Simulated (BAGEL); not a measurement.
# Si2H5O2 (SMILES O[SiH]O[SiH3]): UHF/STO-3G (density fitting with qzvpp-jkfit)

Aim: the vertical doublet–quartet gap of Si2H5O2 at UHF/STO-3G (density fitting with qzvpp-jkfit), from 2 runs. 

The results are computed with BAGEL 1.2.2.

1 further run of the same task is left out (set aside as unsound or not needed).

## (1) The molecule

Si2H5O2: 9 atoms, total charge 0, spin state doublet. As SMILES, `O[SiH]O[SiH3]`. Geometry: relaxed at PBE0-D4/def2-TZVP. This is one conformer, not always the lowest.

Bond lengths: O1–Si2 1.642 Å, Si2–O3 1.636 Å, O3–Si4 1.637 Å, O1–H5 0.959 Å, Si2–H6 1.492 Å, Si4–H7 1.485 Å, Si4–H8 1.486 Å, Si4–H9 1.483 Å. Some angles: O1–Si2–O3 110.4°, Si2–O3–Si4 149.1°, O1–Si2–H6 104.3°, O3–Si2–H6 109.5°, Si2–O1–H5 118.3°, O3–Si4–H7 109.9°, O3–Si4–H8 110.2°, O3–Si4–H9 108.4°, H7–Si4–H8 109.2°, H7–Si4–H9 109.6°.

## (2) The energy at UHF/STO-3G (density fitting with qzvpp-jkfit)

hf.json reads:

```json
{ "bagel": [

{
  "title": "molecule",
  "basis": "sto-3g",
  "df_basis": "qzvpp-jkfit",
  "angstrom": true,
  "geometry": [
    { "atom": "O", "xyz": [      -1.761000,       0.464300,       1.903600 ] },
    { "atom": "Si", "xyz": [      -0.180800,       0.351800,       1.472100 ] },
    { "atom": "O", "xyz": [      -0.044600,       0.115000,      -0.140500 ] },
    { "atom": "Si", "xyz": [       0.814200,      -0.464100,      -1.407900 ] },
    { "atom": "H", "xyz": [      -2.338000,      -0.276900,       1.711800 ] },
    { "atom": "H", "xyz": [       0.394700,       1.681200,       1.830200 ] },
    { "atom": "H", "xyz": [       1.762700,       0.571300,      -1.890200 ] },
    { "atom": "H", "xyz": [       1.575000,      -1.674900,      -1.002700 ] },
    { "atom": "H", "xyz": [      -0.133700,      -0.814100,      -2.493700 ] }
  ]
},

{ "title": "uhf", "nopen": 1 },

{ "title": "print", "file": "orbitals.molden", "orbitals": true }

]}
```

Started as:

```bash
$ BAGEL_NUM_THREADS=1 BAGEL hf.json > hf.out
```

Standard output:

```text
* using 1 threads per process

  ===============================================================
  ===============================================================

  *** Geometry ***

  { "atom" : "O", "xyz" : [     -3.327808,      0.877400,      3.597283 ] },
  { "atom" : "Si", "xyz" : [     -0.341662,      0.664806,      2.781866 ] },
  { "atom" : "O", "xyz" : [     -0.084282,      0.217319,     -0.265507 ] },
  { "atom" : "Si", "xyz" : [      1.538615,     -0.877022,     -2.660545 ] },
  { "atom" : "H", "xyz" : [     -4.418180,     -0.523265,      3.234833 ] },
  { "atom" : "H", "xyz" : [      0.745875,      3.177008,      3.458577 ] },
  { "atom" : "H", "xyz" : [      3.331020,      1.079601,     -3.571960 ] },
  { "atom" : "H", "xyz" : [      2.976319,     -3.165102,     -1.894828 ] },
  { "atom" : "H", "xyz" : [     -0.252656,     -1.538426,     -4.712410 ] },

  Number of auxiliary basis functions:      500

  Since a DF basis is specified, we compute 2- and 3-index integrals:
    o Being stored without compression. Storage requirement is 0.004 GB

  Number of basis functions:       33
  Number of electrons      :       49

    * METHOD: MOLECULE                             0.18

  *** Open-shell HF ***

  === Nuclear Repulsion ===
   218.5147282935

      * DIIS with orbital gradients will be used.

  === UHF iteration (sto-3g) ===
      0       -721.70189803          0.02956389           0.05
      1       -721.78593648          0.00841361           0.04
      2       -721.79370999          0.00276607           0.04
      3       -721.79465667          0.00070136           0.04
      4       -721.79487199          0.00023704           0.04
      5       -721.79490529          0.00009234           0.04
      6       -721.79491948          0.00002074           0.04
      7       -721.79492119          0.00001103           0.04
      8       -721.79492187          0.00000285           0.04
      9       -721.79492189          0.00000080           0.04
     10       -721.79492189          0.00000036           0.04
     11       -721.79492189          0.00000016           0.04
     12       -721.79492189          0.00000005           0.04
     13       -721.79492189          0.00000002           0.05
     14       -721.79492189          0.00000001           0.05
     15       -721.79492189          0.00000000           0.04
    * SCF iteration converged.

    * S^2 (UHF) is 0.7554

    * Permanent dipole moment:
           (   -0.343924,     0.753251,     0.076954) a.u.

    * METHOD: UHF                                  0.77

    * METHOD: PRINT                                0.00

  ===============================================================
```

Run time: 1.2 s. Hardware: 1 thread of AMD EPYC 7B13 (Zen 3), shared host; peak memory 0.08 GiB.

## (3) The quartet at the same level

job.json reads:

```json
{ "bagel": [

{
  "title": "molecule",
  "basis": "sto-3g",
  "df_basis": "qzvpp-jkfit",
  "angstrom": "true",
  "geometry": [
    { "atom": "O", "xyz": [   -1.761000,    0.464300,    1.903600 ] },
    { "atom": "Si", "xyz": [   -0.180800,    0.351800,    1.472100 ] },
    { "atom": "O", "xyz": [   -0.044600,    0.115000,   -0.140500 ] },
    { "atom": "Si", "xyz": [    0.814200,   -0.464100,   -1.407900 ] },
    { "atom": "H", "xyz": [   -2.338000,   -0.276900,    1.711800 ] },
    { "atom": "H", "xyz": [    0.394700,    1.681200,    1.830200 ] },
    { "atom": "H", "xyz": [    1.762700,    0.571300,   -1.890200 ] },
    { "atom": "H", "xyz": [    1.575000,   -1.674900,   -1.002700 ] },
    { "atom": "H", "xyz": [   -0.133700,   -0.814100,   -2.493700 ] }
  ]
},
{ "title": "uhf", "nopen": 3 },
{ "title": "print", "file": "orbitals.molden", "orbitals": "true" }

]}
```

Started as:

```bash
$ BAGEL_NUM_THREADS=1 BAGEL job.json > job.out
```

Standard output:

```text
* using 1 threads per process

  ===============================================================
  ===============================================================

  *** Geometry ***

  { "atom" : "O", "xyz" : [     -3.327808,      0.877400,      3.597283 ] },
  { "atom" : "Si", "xyz" : [     -0.341662,      0.664806,      2.781866 ] },
  { "atom" : "O", "xyz" : [     -0.084282,      0.217319,     -0.265507 ] },
  { "atom" : "Si", "xyz" : [      1.538615,     -0.877022,     -2.660545 ] },
  { "atom" : "H", "xyz" : [     -4.418180,     -0.523265,      3.234833 ] },
  { "atom" : "H", "xyz" : [      0.745875,      3.177008,      3.458577 ] },
  { "atom" : "H", "xyz" : [      3.331020,      1.079601,     -3.571960 ] },
  { "atom" : "H", "xyz" : [      2.976319,     -3.165102,     -1.894828 ] },
  { "atom" : "H", "xyz" : [     -0.252656,     -1.538426,     -4.712410 ] },

  Number of auxiliary basis functions:      500

  Since a DF basis is specified, we compute 2- and 3-index integrals:
    o Being stored without compression. Storage requirement is 0.004 GB

  Number of basis functions:       33
  Number of electrons      :       49

    * METHOD: MOLECULE                             0.18

  *** Open-shell HF ***

  === Nuclear Repulsion ===
   218.5147282935

      * DIIS with orbital gradients will be used.

  === UHF iteration (sto-3g) ===
      0       -721.29762695          0.02954294           0.05
      1       -721.43702943          0.01245020           0.04
      2       -721.47486528          0.00569764           0.05
      3       -721.48507167          0.00288912           0.05
      4       -721.49025799          0.00066476           0.05
      5       -721.49071031          0.00041337           0.05
      6       -721.49111018          0.00029889           0.05
      7       -721.49128882          0.00023060           0.05
      8       -721.49133220          0.00021262           0.05
      9       -721.49139026          0.00019009           0.05
     10       -721.49155335          0.00011641           0.04
     11       -721.49159702          0.00007573           0.04
     12       -721.49161854          0.00003259           0.05
     13       -721.49162066          0.00001871           0.05
     14       -721.49162100          0.00000852           0.06
     15       -721.49162103          0.00000478           0.05
     16       -721.49162103          0.00000331           0.05
     17       -721.49162105          0.00000194           0.05
     18       -721.49162106          0.00000104           0.05
     19       -721.49162107          0.00000063           0.05
     20       -721.49162107          0.00000049           0.05
     21       -721.49162107          0.00000031           0.04
     22       -721.49162107          0.00000015           0.04
     23       -721.49162107          0.00000009           0.04
     24       -721.49162107          0.00000004           0.04
     25       -721.49162107          0.00000002           0.04
     26       -721.49162107          0.00000002           0.04
     27       -721.49162107          0.00000001           0.04
     28       -721.49162107          0.00000001           0.04
    * SCF iteration converged.

    * S^2 (UHF) is 3.7560

    * Permanent dipole moment:
           (   -0.046080,     0.533201,    -0.172338) a.u.

    * METHOD: UHF                                  1.40

    * METHOD: PRINT                                0.01

  ===============================================================
```

Wall time 1.8 s (1 thread of AMD EPYC 7B13 (Zen 3), shared host); peak memory 0.08 GiB.

## (4) Outcome

Level: UHF/STO-3G (density fitting with qzvpp-jkfit).

| quantity | value |
| --- | --- |
| doublet: total energy | -721.79492 Eh |
| doublet: dipole moment | 2.11 D |
| doublet: ⟨S²⟩ | 0.755 |
| quartet: total energy | -721.49162 Eh |
| quartet: dipole moment | 1.43 D |
| quartet: ⟨S²⟩ | 3.756 |
| vertical energy of the quartet above the doublet | 8.253 eV |

What this shows: At this shape the quartet lies 8.25 eV (796 kJ/mol) above the doublet. In a minimal basis such a difference can be off by several eV, whatever the method.
